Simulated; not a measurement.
# Si15Ge: the cost of one run

Method: DFT PBE, scalar-relativistic, plane waves, PAW.

### Step 1. Starting point

The structure is cubic, space group F-43m (No. 216). Conventional cell: a = 10.860 Å, b = 10.860 Å, c = 10.860 Å, α = 90.00°, β = 90.00°, γ = 90.00°. Ge (site symmetry -43m) is surrounded by 4 Si at 2.35 Å. Si (site symmetry 2mm) is surrounded by 4 Si at 2.35 Å. Si (site symmetry 3m) has 1 Ge at 2.35 Å and 3 Si at 2.35 Å as nearest neighbours. Around Si (site symmetry 3m) lie 4 Si at 2.35 Å. Si (site symmetry -43m) is surrounded by 4 Si at 2.35 Å.

As a file:

```
Ge Si
1.0
     0.00000    5.43000    5.43000
     5.43000    0.00000    5.43000
     5.43000    5.43000    0.00000
Ge Si
1 15
Direct
  0.00000 0.00000 0.00000
  0.00000 0.00000 0.50000
  0.00000 0.50000 0.00000
  0.00000 0.50000 0.50000
  0.12500 0.12500 0.12500
  0.12500 0.12500 0.62500
  0.12500 0.62500 0.12500
  0.12500 0.62500 0.62500
  0.50000 0.00000 0.00000
  0.50000 0.00000 0.50000
  0.50000 0.50000 0.00000
  0.50000 0.50000 0.50000
  0.62500 0.12500 0.12500
  0.62500 0.12500 0.62500
  0.62500 0.62500 0.12500
  0.62500 0.62500 0.62500
```

### Step 2. Relaxing cell and atoms: Si15Ge defect cell, no spin

The input, input.yaml:

```yaml
crystal:
  lattice:
    - [0.0, 5.43, 5.43]
    - [5.43, 0.0, 5.43]
    - [5.43, 5.43, 0.0]
  atoms:
    - { symbol: Ge, position: [0.0, 0.0, 0.0] }
    - { symbol: Si, position: [0.0, 0.0, 0.5] }
    - { symbol: Si, position: [0.0, 0.5, 0.0] }
    - { symbol: Si, position: [0.0, 0.5, 0.5] }
    - { symbol: Si, position: [0.125, 0.125, 0.125] }
    - { symbol: Si, position: [0.125, 0.125, 0.625] }
    - { symbol: Si, position: [0.125, 0.625, 0.125] }
    - { symbol: Si, position: [0.125, 0.625, 0.625] }
    - { symbol: Si, position: [0.5, 0.0, 0.0] }
    - { symbol: Si, position: [0.5, 0.0, 0.5] }
    - { symbol: Si, position: [0.5, 0.5, 0.0] }
    - { symbol: Si, position: [0.5, 0.5, 0.5] }
    - { symbol: Si, position: [0.625, 0.125, 0.125] }
    - { symbol: Si, position: [0.625, 0.125, 0.625] }
    - { symbol: Si, position: [0.625, 0.625, 0.125] }
    - { symbol: Si, position: [0.625, 0.625, 0.625] }
scf:
  occupations: { method: gaussian, width: 0.01 }
output:
  forces: true
  stress: false
hamiltonian:
  xc: pbe
kpoints:
  mp_grid: { grid: [4, 4, 4], shift: [0.5, 0.5, 0.5] }
relax:
  f_tol: 0.002
  cell: { stress_tol: 0.03 }
```

The run is started by

```sh
$ dft run input.yaml --threads 8 --pin off --max-ram 12288MiB --backend cpu --events-out ev --progress --plain --runs-dir out
```

What time and memory should one allow on 8 threads of Intel Xeon 6975P-C (Granite Rapids), shared host?

About 5.4 s, with a peak of 1 GiB.
